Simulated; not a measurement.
The system is MoI.

```
CELL_PARAMETERS angstrom
3.62326 0.00000 0.00000
0.00000 3.62326 0.00000
0.00000 0.00000 5.04208
ATOMIC_POSITIONS crystal
Mo 0.50000 0.50000 0.50000
I 0.00000 0.00000 0.50000
```

The cell was built by a generator and needn't be a form met in nature.

```yaml
Program: an electronic-structure code
Task: relaxation of cell and atoms
Functional: LDA
Potentials_or_basis: built-in PAW
Cutoff: "420 eV (not typed: the program's choice for these potentials)"
k_mesh: 7 × 7 × 5
Occupations: fermi-dirac, width 0.05 eV
Spin: no spin polarisation
```

At the start: volume 33.10 Å³/atom.

Q: Where does the relaxation end?

A: It ends after 13 steps and the volume is 22.24 Å³/atom (-32.8 %); space group P4/mmm (No. 123, to 0.05 Å).

The path:
```
step  energy change (eV)  largest force (eV/Å)  volume (Å³)
   1              0.0000                0.0000        66.19
   2             -0.2307                0.0000        70.11
   3             -0.3503                0.0000        66.24
   4             -0.5018                0.0000        61.97
   5             -0.6836                0.0000        58.85
   6             -0.8931                0.0000        55.32
   7             -1.1207                0.0000        51.60
   8             -1.3455                0.0000        48.28
   9             -1.5177                0.0000        45.02
  10             -1.5250                0.0000        44.55
  11             -1.5253                0.0000        44.53
  12             -1.5253                0.0000        44.49
  13             -1.5246                0.0000        44.49
```

Final structure:
```xyz
2
Lattice="3.8006 0.0000 0.0000 0.0000 3.8006 0.0000 0.0000 0.0000 3.0800" Properties=species:S:1:pos:R:3 pbc="T T T"
Mo    1.9003    1.9003    1.5400
I     0.0000    0.0000    1.5400
```

Caveat: the volume moved by over 15 %; the plane-wave basis is chosen anew once the cell has moved, so the energies of steps on either side of that aren't comparable; an odd number of electrons without spin polarisation forces a metal; a magnetic or distorted state may lie lower; the PAW data sets come from PBE, with cores solved anew for the run's functional, which leaves a small shift of forces and pressure.

The LDA cell relaxation behind this (2 atoms in its input) took 17 s of wall time on 2 threads of Arm Neoverse V2, with a peak memory of 0.35 GiB. Command: `dft run input.yaml --threads 2 --pin off --max-ram 5632MiB --backend cpu --events-out ev --progress --plain --runs-dir out`. The host was shared, so the time is rough. The program was a development build.
